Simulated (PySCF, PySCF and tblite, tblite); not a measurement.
# C8H11N: conformers and averaged spectra

Which conformers does C8H11N (`CCNc1ccccc1`) populate, and what do their averaged NMR parameters look like?

Computed with tblite 0.8.0 (tight binding) and PySCF 2.14.0 (DFT, with response routines of our own); each step states its level. Atoms count from 0 throughout.

## 1. The starting structure

20 atoms, charge 0, multiplicity 1; geometry from: MMFF94s geometry.

Bonds of the start (Å): C0–C1 1.53, C0–H10 1.09, C0–H11 1.11, C0–H9 1.09, C1–H12 1.09, C1–H13 1.10, C1–N2 1.44, C3–C4 1.40, C3–C8 1.39, C4–C5 1.40, C4–H15 1.08, C5–C6 1.39, C5–H16 1.08, C6–C7 1.40, C6–H17 1.09, C7–C8 1.40, C7–H18 1.09, C8–H19 1.09, N2–C3 1.39, N2–H14 1.00.

## 2. GFN2-xTB relaxation, conformer 1

What the job is given:

```
{"job": {"xc": "GFN2-xTB", "basis": "xTB", "kind": "relax"}, "charge": 0, "multiplicity": 1}
C      2.631000     0.325400     1.018000
C      2.129700     0.616900    -0.401500
N      1.117800    -0.336300    -0.782500
C     -0.230600    -0.246000    -0.462500
C     -1.093900    -1.276700    -0.869900
C     -2.464700    -1.250100    -0.584500
C     -2.992200    -0.188000     0.141500
C     -2.151700     0.841200     0.575600
C     -0.785900     0.800000     0.272000
H      2.993300    -0.698400     1.108500
H      3.432200     1.009900     1.282100
H      1.818500     0.449100     1.756900
H      1.789300     1.649900    -0.483700
H      2.985500     0.499800    -1.081600
H      1.414400    -1.149900    -1.282600
H     -0.704800    -2.111300    -1.437500
H     -3.101300    -2.053100    -0.919000
H     -4.055100    -0.171500     0.377200
H     -2.566300     1.672300     1.143900
H     -0.170400     1.627500     0.626600
```

Launch:

```bash
$ OMP_NUM_THREADS=1 python ens_run.py task.json out
```

The driver reads the study from task.json and runs its stages one after another.

Log:

```text
step      E/eV     max force
  0    -697.83623    1.126
  1    -697.87661    0.714
  2    -697.89287    0.303
  3    -697.90696    0.254
  4    -697.91119    0.178
  5    -697.91505    0.130
  6    -697.91752    0.136
  7    -697.92029    0.127
  8    -697.92218    0.116
  9    -697.92337    0.089
 10    -697.92424    0.084
 11    -697.92519    0.078
 12    -697.92612    0.089
 13    -697.92691    0.062
 14    -697.92758    0.068
 15    -697.92825    0.078
 16    -697.92892    0.067
 17    -697.92953    0.077
 18    -697.93009    0.092
 19    -697.93070    0.093
 20    -697.93137    0.077
 21    -697.93195    0.053
 22    -697.93236    0.052
 23    -697.93260    0.046
 24    -697.93281    0.038
 25    -697.93281    0.038
 26    -697.93291    0.025
 27    -697.93306    0.024
 28    -697.93312    0.025
 29    -697.93328    0.024
 30    -697.93337    0.024
 31    -697.93348    0.024
 32    -697.93359    0.026
 33    -697.93373    0.029
 34    -697.93389    0.033
 35    -697.93409    0.043
 36    -697.93433    0.041
 37    -697.93461    0.046
 38    -697.93487    0.038
 39    -697.93514    0.040
 40    -697.93544    0.041
 41    -697.93582    0.050
 42    -697.93626    0.051
 43    -697.93668    0.048
 44    -697.93703    0.044
 45    -697.93736    0.046
 46    -697.93772    0.057
 47    -697.93808    0.061
 48    -697.93840    0.049
 49    -697.93871    0.038
 50    -697.93903    0.044
 51    -697.93932    0.041
 52    -697.93954    0.029
 53    -697.93967    0.025
 54    -697.93979    0.027
 55    -697.93992    0.029
 56    -697.94007    0.028
 57    -697.94021    0.030
 58    -697.94034    0.025
 59    -697.94044    0.022
 60    -697.94053    0.019
 61    -697.94059    0.018
 62    -697.94065    0.018
 63    -697.94069    0.014
 64    -697.94071    0.013
 65    -697.94073    0.012
 66    -697.94075    0.010
 67    -697.94077    0.012
 68    -697.94079    0.012
 69    -697.94082    0.015
 70    -697.94084    0.017
 71    -697.94089    0.015
 72    -697.94093    0.017
 73    -697.94097    0.016
 74    -697.94101    0.016
 75    -697.94105    0.018
 76    -697.94111    0.017
 77    -697.94117    0.015
 78    -697.94120    0.012
 79    -697.94123    0.013
 80    -697.94127    0.014
 81    -697.94131    0.015
 82    -697.94134    0.011
 83    -697.94137    0.011
 84    -697.94139    0.010
 85    -697.94140    0.008
 86    -697.94142    0.008
 87    -697.94143    0.008
 88    -697.94144    0.009
 89    -697.94145    0.008
 90    -697.94146    0.006
 91    -697.94147    0.006
 92    -697.94148    0.005
 93    -697.94148    0.005
 94    -697.94149    0.004
 95    -697.94149    0.004
```

Hardware: 1 thread of Arm Neoverse V1, shared host.

Relaxing gained 0.105 eV and moved the atoms by 0.15 Å on average (rms).

GFN2-xTB relaxation, conformer 2:

What the job is given:

```
{"job": {"xc": "GFN2-xTB", "basis": "xTB", "kind": "relax"}, "charge": 0, "multiplicity": 1}
C     -3.337400    -0.067700     0.130000
C     -1.946500    -0.488800    -0.321000
N     -0.948600     0.341400     0.312600
C      0.402400     0.188800     0.168300
C      1.269900     0.977700     0.933300
C      2.635000     0.896700     0.760300
C      3.175600     0.023000    -0.170200
C      2.326800    -0.766000    -0.926900
C      0.956500    -0.689000    -0.768100
H     -3.501000     0.987200    -0.081000
H     -4.091500    -0.647600    -0.395200
H     -3.459800    -0.234600     1.199400
H     -1.793400    -1.558400    -0.091500
H     -1.858300    -0.364300    -1.408700
H     -1.256200     0.785500     1.217900
H      0.853900     1.658600     1.663800
H      3.285100     1.518500     1.359300
H      4.245000    -0.041800    -0.301800
H      2.735600    -1.454700    -1.652900
H      0.314500    -1.312200    -1.370800
```

Log:

```text
step      E/eV     max force
  0    -697.86812    1.717
  1    -697.90346    0.513
  2    -697.90685    0.135
  3    -697.90787    0.100
  4    -697.90836    0.061
  5    -697.90854    0.042
  6    -697.90868    0.038
  7    -697.90878    0.028
  8    -697.90888    0.025
  9    -697.90900    0.039
 10    -697.90917    0.055
 11    -697.90942    0.064
 12    -697.90973    0.061
 13    -697.91008    0.055
 14    -697.91042    0.046
 15    -697.91070    0.037
 16    -697.91093    0.045
 17    -697.91115    0.041
 18    -697.91141    0.038
 19    -697.91174    0.044
 20    -697.91213    0.045
 21    -697.91250    0.041
 22    -697.91280    0.036
 23    -697.91302    0.037
 24    -697.91320    0.032
 25    -697.91333    0.021
 26    -697.91342    0.019
 27    -697.91350    0.023
 28    -697.91359    0.026
 29    -697.91369    0.024
 30    -697.91379    0.025
 31    -697.91388    0.024
 32    -697.91398    0.028
 33    -697.91410    0.033
 34    -697.91424    0.026
 35    -697.91435    0.022
 36    -697.91444    0.022
 37    -697.91452    0.025
 38    -697.91458    0.022
 39    -697.91463    0.016
 40    -697.91468    0.018
 41    -697.91474    0.024
 42    -697.91481    0.026
 43    -697.91489    0.023
 44    -697.91495    0.018
 45    -697.91500    0.016
 46    -697.91505    0.021
 47    -697.91510    0.021
 48    -697.91514    0.011
 49    -697.91517    0.009
 50    -697.91518    0.008
 51    -697.91519    0.009
 52    -697.91521    0.008
 53    -697.91522    0.008
 54    -697.91523    0.009
 55    -697.91524    0.008
 56    -697.91525    0.007
 57    -697.91526    0.007
 58    -697.91527    0.005
 59    -697.91528    0.006
 60    -697.91528    0.007
 61    -697.91529    0.007
 62    -697.91530    0.007
 63    -697.91531    0.009
 64    -697.91532    0.007
 65    -697.91533    0.005
 66    -697.91533    0.004
```

Hardware: 1 thread of Arm Neoverse V1, shared host.

Gain 0.047 eV; displacement 0.09 Å root mean square.

## 3. DFT optimisation, start 1: PBE0-D3(BJ)/def2-SVP

What the job is given:

```
{"job": {"kind": "geom", "xc": "PBE0", "basis": "def2-SVP", "d3": "d3bj", "grid": 1, "maxiter": 40}, "charge": 0, "multiplicity": 1}
C      2.521153     0.212438     1.024412
C      2.123222     0.637856    -0.391222
N      1.086521    -0.185230    -0.966540
C     -0.220111    -0.179390    -0.522699
C     -1.043863    -1.264818    -0.839725
C     -2.376244    -1.273930    -0.484408
C     -2.926270    -0.203115     0.201621
C     -2.120581     0.875026     0.523264
C     -0.784569     0.893492     0.170401
H      2.898985    -0.808214     1.021625
H      3.295896     0.868785     1.411896
H      1.658721     0.258224     1.685621
H      1.784085     1.676193    -0.386620
H      2.992008     0.576884    -1.052822
H      1.405277    -1.097516    -1.261030
H     -0.621548    -2.105135    -1.374610
H     -2.989885    -2.125735    -0.740868
H     -3.968326    -0.211051     0.483122
H     -2.535608     1.716342     1.060152
H     -0.184009     1.749574     0.435395
```

Log:

```text
step      E/eV     max force
  0     -9947.00116   0.7387
  1     -9947.05450   0.2099
  2     -9947.05579   0.0930
  3     -9947.05707   0.0558
  4     -9947.05711   0.0318
  5     -9947.05722   0.0097
```

Run time: 96 s. Hardware: 1 thread of Arm Neoverse V1, shared host; peak memory 0.75 GiB.

The energy fell by 0.056 eV, and the atoms moved 0.09 Å (root mean square).

## 4. DFT optimisation, start 2: PBE0-D3(BJ)/def2-SVP

What the job is given:

```
{"job": {"kind": "geom", "xc": "PBE0", "basis": "def2-SVP", "d3": "d3bj", "grid": 1, "maxiter": 40}, "charge": 0, "multiplicity": 1}
C     -3.337483    -0.076528     0.125868
C     -1.935680    -0.510108    -0.276474
N     -0.960535     0.400872     0.277157
C      0.287629     0.587010    -0.270934
C      1.270328     1.241502     0.479793
C      2.514432     1.500070    -0.055043
C      2.816546     1.109760    -1.350214
C      1.853000     0.458632    -2.100133
C      0.601918     0.196319    -1.574425
H     -3.523943     0.943200    -0.202670
H     -4.076853    -0.729603    -0.329896
H     -3.457731    -0.122575     1.206800
H     -1.755884    -1.544263     0.059686
H     -1.849337    -0.490514    -1.368137
H     -0.995772     0.490246     1.281973
H      1.041301     1.545881     1.492254
H      3.257299     2.006355     0.544783
H      3.791783     1.309454    -1.767656
H      2.076857     0.145696    -3.110152
H     -0.131554    -0.313285    -2.179389
```

Log:

```text
step      E/eV     max force
  0     -9946.95650   0.6955
  1     -9947.02423   0.2238
  2     -9947.03219   0.3135
  3     -9947.03489   0.2542
  4     -9947.04455   0.2100
  5     -9947.04896   0.2189
  6     -9947.05154   0.1807
  7     -9947.05648   0.1179
  8     -9947.05822   0.1092
  9     -9947.05874   0.1194
 10     -9947.05325   0.2889
 11     -9947.05928   0.0532
 12     -9947.05952   0.0587
 13     -9947.05961   0.0125
```

It took 3.6 min on 1 thread of Arm Neoverse V1, shared host; peak memory 0.75 GiB.

Relaxing gained 0.103 eV and moved the atoms by 0.33 Å on average (rms).

## 5. Shieldings, conformer 1: WP04/pcSseg-1 in chloroform

What the job is given:

```
{"job": {"xc": "WP04", "basis": "pcSseg-1", "solvent": "chloroform", "kind": "nmr", "pop": true}, "charge": 0, "multiplicity": 1}
C      2.545706     0.295957     1.039921
C      2.122471     0.604178    -0.392301
N      1.099953    -0.259948    -0.921577
C     -0.217098    -0.228858    -0.522426
C     -1.081573    -1.280252    -0.889625
C     -2.424197    -1.258925    -0.537525
C     -2.955703    -0.194237     0.192875
C     -2.108028     0.847217     0.563584
C     -0.758319     0.838144     0.219977
H      2.953815    -0.724185     1.117121
H      3.320925     0.999405     1.382087
H      1.691450     0.366639     1.730102
H      1.779814     1.649982    -0.469740
H      2.993555     0.534854    -1.063629
H      1.415495    -1.148579    -1.285691
H     -0.681897    -2.119916    -1.466249
H     -3.066796    -2.090259    -0.839748
H     -4.011550    -0.180126     0.469843
H     -2.499673     1.690335     1.139083
H     -0.123498     1.669251     0.530882
```

Log:

```text
coarse grid: 16576 points
cycle   1  E = -375.0901125223  dE =  1.098e+00  |g| = 7.255e-01  |ddm| = 4.333e+00
cycle   2  E = -375.0527609660  dE =  3.735e-02  |g| = 8.256e-01  |ddm| = 1.504e+00
cycle   3  E = -375.2280485983  dE = -1.753e-01  |g| = 7.342e-02  |ddm| = 7.764e-01
cycle   4  E = -375.2287435086  dE = -6.949e-04  |g| = 4.739e-02  |ddm| = 8.939e-02
cycle   5  E = -375.2293204058  dE = -5.769e-04  |g| = 1.022e-02  |ddm| = 5.042e-02
cycle   6  E = -375.2293425712  dE = -2.217e-05  |g| = 5.395e-03  |ddm| = 1.335e-02
cycle   7  E = -375.2293495604  dE = -6.989e-06  |g| = 7.605e-04  |ddm| = 4.759e-03
final grid: 159752 points
cycle   8  E = -375.3092333226  dE = -7.473e-05  |g| = 8.970e-03  |ddm| = 7.107e-02
cycle   9  E = -375.3092267312  dE =  6.591e-06  |g| = 1.038e-02  |ddm| = 1.761e-02
cycle  10  E = -375.3092546502  dE = -2.792e-05  |g| = 7.659e-04  |ddm| = 9.180e-03
cycle  11  E = -375.3092547423  dE = -9.206e-08  |g| = 4.581e-04  |ddm| = 1.068e-03
cycle  12  E = -375.3092547942  dE = -5.198e-08  |g| = 1.203e-04  |ddm| = 5.174e-04
cycle  13  E = -375.3092547980  dE = -3.719e-09  |g| = 3.726e-05  |ddm| = 1.390e-04
cycle  14  E = -375.3092547983  dE = -3.453e-10  |g| = 5.488e-06  |ddm| = 3.520e-05
converged SCF energy = -375.3092547983

GIAO shielding tensors (ppm)
atom      isotropic    diamagn.    paramagn.     s11        s22        s33       span
  0 C      156.842     248.774     -91.932    137.791    160.791    171.944     34.153
  1 C      132.044     245.817    -113.773    104.569    135.983    155.579     51.009
  2 N      159.691     330.144    -170.453    129.244    150.446    199.383     70.139
  3 C       19.693     255.590    -235.898    -65.714    -10.289    135.081    200.795
  4 C       54.321     255.683    -201.363    -35.359     50.779    147.541    182.900
  5 C       38.099     253.722    -215.623    -73.810     27.618    160.488    234.299
  6 C       52.685     254.843    -202.158    -49.921     45.530    162.446    212.366
  7 C       37.943     253.883    -215.940    -74.802     27.387    161.245    236.048
  8 C       59.328     257.181    -197.853    -30.298     43.602    164.679    194.977
  9 H       30.710      29.893       0.817     26.980     28.841     36.309      9.329
 10 H       30.676      27.034       3.643     26.985     27.670     37.373     10.388
 11 H       29.966      33.213      -3.248     25.020     31.457     33.420      8.399
 12 H       28.264      31.763      -3.499     24.800     27.425     32.568      7.768
 13 H       28.621      27.713       0.908     23.302     28.176     34.384     11.082
 14 H       27.933      36.407      -8.474     19.406     29.299     35.093     15.687
 15 H       25.267      33.356      -8.089     21.328     24.909     29.564      8.235
 16 H       24.615      29.224      -4.609     21.518     25.028     27.299      5.781
 17 H       25.126      29.137      -4.012     22.084     26.112     27.180      5.096
 18 H       24.569      30.683      -6.114     21.419     24.684     27.605      6.186
 19 H       25.197      35.718     -10.521     20.813     24.116     30.662      9.849
```

Wall time 35 s (1 thread of Arm Neoverse V1, shared host); peak memory 1.1 GiB.

This run: HOMO -6.80 eV, LUMO -2.09 eV; dipole 2.48 D.

## 6. Single-point energy, conformer 1: PBE0/def2-SVPD in chloroform

The job, as its differences from that of step 5:

```diff
@@ -1,2 +1,2 @@
-{"job": {"xc": "WP04", "basis": "pcSseg-1", "solvent": "chloroform", "kind": "nmr", "pop": true}, "charge": 0, "multiplicity": 1}
+{"job": {"xc": "PBE0", "basis": "def2-SVPD", "solvent": "chloroform", "kind": "sp"}, "charge": 0, "multiplicity": 1}
 C      2.545706     0.295957     1.039921
```

Log:

```text
coarse grid: 16576 points
cycle   1  E = -365.4534166756  dE =  1.225e+00  |g| = 4.101e-01  |ddm| = 2.518e+01
cycle   2  E = -365.4516431134  dE =  1.774e-03  |g| = 4.326e-01  |ddm| = 6.389e+00
cycle   3  E = -365.5012827413  dE = -4.964e-02  |g| = 5.997e-02  |ddm| = 2.630e+00
cycle   4  E = -365.5017981075  dE = -5.154e-04  |g| = 4.042e-02  |ddm| = 3.760e-01
cycle   5  E = -365.5022329796  dE = -4.349e-04  |g| = 4.381e-03  |ddm| = 1.775e-01
cycle   6  E = -365.5022376689  dE = -4.689e-06  |g| = 1.248e-03  |ddm| = 2.352e-02
final grid: 159752 points
cycle   7  E = -365.5531755439  dE = -5.054e-05  |g| = 8.101e-03  |ddm| = 3.295e-01
cycle   8  E = -365.5531735287  dE =  2.015e-06  |g| = 8.702e-03  |ddm| = 9.899e-02
cycle   9  E = -365.5531933677  dE = -1.984e-05  |g| = 7.387e-04  |ddm| = 4.814e-02
cycle  10  E = -365.5531934861  dE = -1.184e-07  |g| = 3.524e-04  |ddm| = 3.758e-03
cycle  11  E = -365.5531935190  dE = -3.293e-08  |g| = 6.391e-05  |ddm| = 2.564e-03
cycle  12  E = -365.5531935198  dE = -8.088e-10  |g| = 3.262e-05  |ddm| = 3.951e-04
cycle  13  E = -365.5531935201  dE = -2.692e-10  |g| = 4.334e-06  |ddm| = 2.066e-04
converged SCF energy = -365.5531935201
```

Wall time 25 s (1 thread of Arm Neoverse V1, shared host); peak memory 1.1 GiB.

This run: HOMO -5.66 eV, LUMO -0.12 eV; dipole 2.56 D.

## 7. Shieldings, conformer 2: WP04/pcSseg-1 in chloroform

What the job is given:

```
{"job": {"xc": "WP04", "basis": "pcSseg-1", "solvent": "chloroform", "kind": "nmr", "pop": false}, "charge": 0, "multiplicity": 1}
C     -3.318040    -0.241915     0.303509
C     -2.011189    -0.300134    -0.461562
N     -1.028466     0.561572     0.137543
C      0.258347     0.675474    -0.334234
C      1.226521     1.362625     0.426085
C      2.524773     1.512211    -0.040989
C      2.905131     0.987185    -1.278222
C      1.955555     0.304193    -2.033706
C      0.649417     0.141233    -1.576097
H     -3.713225     0.785301     0.328464
H     -4.073070    -0.889434    -0.164200
H     -3.186601    -0.583126     1.343569
H     -1.653849    -1.349459    -0.517789
H     -2.185828     0.017180    -1.504857
H     -1.147545     0.747427     1.124731
H      0.941444     1.784377     1.394245
H      3.252765     2.049885     0.572174
H      3.926733     1.107649    -1.643477
H      2.232180    -0.119458    -3.002788
H     -0.068731    -0.404663    -2.189207
```

Log:

```text
coarse grid: 16576 points
cycle   1  E = -375.0936914576  dE =  1.107e+00  |g| = 7.219e-01  |ddm| = 4.329e+00
cycle   2  E = -375.0559206303  dE =  3.777e-02  |g| = 8.243e-01  |ddm| = 1.497e+00
cycle   3  E = -375.2300307914  dE = -1.741e-01  |g| = 8.081e-02  |ddm| = 7.765e-01
cycle   4  E = -375.2309715346  dE = -9.407e-04  |g| = 4.894e-02  |ddm| = 9.855e-02
cycle   5  E = -375.2315940815  dE = -6.225e-04  |g| = 1.050e-02  |ddm| = 5.210e-02
cycle   6  E = -375.2316175633  dE = -2.348e-05  |g| = 5.625e-03  |ddm| = 1.338e-02
cycle   7  E = -375.2316248753  dE = -7.312e-06  |g| = 7.584e-04  |ddm| = 4.680e-03
final grid: 159752 points
cycle   8  E = -375.3102528148  dE = -7.900e-05  |g| = 8.817e-03  |ddm| = 7.129e-02
cycle   9  E = -375.3102468585  dE =  5.956e-06  |g| = 1.014e-02  |ddm| = 1.722e-02
cycle  10  E = -375.3102733626  dE = -2.650e-05  |g| = 7.234e-04  |ddm| = 8.894e-03
cycle  11  E = -375.3102734471  dE = -8.445e-08  |g| = 4.242e-04  |ddm| = 9.885e-04
cycle  12  E = -375.3102734926  dE = -4.557e-08  |g| = 1.181e-04  |ddm| = 4.712e-04
cycle  13  E = -375.3102734962  dE = -3.606e-09  |g| = 3.982e-05  |ddm| = 1.358e-04
cycle  14  E = -375.3102734966  dE = -3.799e-10  |g| = 7.283e-06  |ddm| = 3.594e-05
converged SCF energy = -375.3102734966

GIAO shielding tensors (ppm)
atom      isotropic    diamagn.    paramagn.     s11        s22        s33       span
  0 C      155.197     245.448     -90.251    141.508    151.963    172.121     30.613
  1 C      131.231     247.404    -116.173    114.881    126.658    152.154     37.273
  2 N      158.258     331.662    -173.405    120.135    131.602    223.036    102.901
  3 C       18.776     254.689    -235.913    -64.178    -13.921    134.428    198.606
  4 C       54.712     256.109    -201.397    -34.380     50.112    148.404    182.784
  5 C       38.482     253.698    -215.216    -73.186     27.869    160.763    233.949
  6 C       52.221     254.728    -202.508    -51.427     45.452    162.637    214.064
  7 C       37.747     253.449    -215.703    -75.054     27.049    161.244    236.298
  8 C       59.392     256.219    -196.827    -32.486     48.202    162.460    194.946
  9 H       30.186      27.784       2.402     26.682     28.259     35.619      8.937
 10 H       30.183      25.452       4.731     25.971     27.827     36.750     10.779
 11 H       30.316      30.019       0.297     26.534     28.743     35.672      9.139
 12 H       28.794      33.841      -5.048     24.548     28.247     33.586      9.038
 13 H       28.600      31.390      -2.789     23.836     28.796     33.168      9.332
 14 H       28.271      39.087     -10.815     19.448     31.115     34.251     14.803
 15 H       25.204      34.193      -8.989     21.127     24.836     29.649      8.522
 16 H       24.605      29.538      -4.933     21.450     25.014     27.351      5.901
 17 H       25.082      28.543      -3.461     22.012     26.025     27.209      5.197
 18 H       24.539      29.764      -5.225     21.367     24.694     27.556      6.189
 19 H       25.287      35.100      -9.813     20.760     24.456     30.645      9.884
```

Run time: 34 s. Hardware: 1 thread of Arm Neoverse V1, shared host; peak memory 1.1 GiB.

This run: HOMO -6.83 eV, LUMO -2.10 eV; dipole 2.54 D.

## 8. Single-point energy, conformer 2: PBE0/def2-SVPD in chloroform

The job, as its differences from that of step 7:

```diff
@@ -1,2 +1,2 @@
-{"job": {"xc": "WP04", "basis": "pcSseg-1", "solvent": "chloroform", "kind": "nmr", "pop": false}, "charge": 0, "multiplicity": 1}
+{"job": {"xc": "PBE0", "basis": "def2-SVPD", "solvent": "chloroform", "kind": "sp"}, "charge": 0, "multiplicity": 1}
 C     -3.318040    -0.241915     0.303509
```

Log:

```text
coarse grid: 16576 points
cycle   1  E = -365.4557968326  dE =  1.235e+00  |g| = 4.055e-01  |ddm| = 2.278e+01
cycle   2  E = -365.4538840538  dE =  1.913e-03  |g| = 4.296e-01  |ddm| = 7.988e+00
cycle   3  E = -365.5026583490  dE = -4.877e-02  |g| = 6.135e-02  |ddm| = 3.233e+00
cycle   4  E = -365.5032357108  dE = -5.774e-04  |g| = 3.968e-02  |ddm| = 2.920e-01
cycle   5  E = -365.5036598586  dE = -4.241e-04  |g| = 4.462e-03  |ddm| = 2.027e-01
cycle   6  E = -365.5036646893  dE = -4.831e-06  |g| = 1.367e-03  |ddm| = 2.253e-02
final grid: 159752 points
cycle   7  E = -365.5538980726  dE = -5.708e-05  |g| = 8.022e-03  |ddm| = 3.983e-01
cycle   8  E = -365.5538962656  dE =  1.807e-06  |g| = 8.635e-03  |ddm| = 1.342e-01
cycle   9  E = -365.5539153124  dE = -1.905e-05  |g| = 7.371e-04  |ddm| = 5.709e-02
cycle  10  E = -365.5539154244  dE = -1.119e-07  |g| = 3.346e-04  |ddm| = 3.191e-03
cycle  11  E = -365.5539154508  dE = -2.641e-08  |g| = 6.914e-05  |ddm| = 3.027e-03
cycle  12  E = -365.5539154517  dE = -9.209e-10  |g| = 3.426e-05  |ddm| = 3.752e-04
cycle  13  E = -365.5539154520  dE = -3.023e-10  |g| = 4.574e-06  |ddm| = 2.528e-04
converged SCF energy = -365.5539154520
```

It took 25 s on 1 thread of Arm Neoverse V1, shared host; peak memory 1.1 GiB.

Key values: HOMO -5.70 eV, LUMO -0.13 eV; dipole 2.59 D.

[end of part 1 of 2]
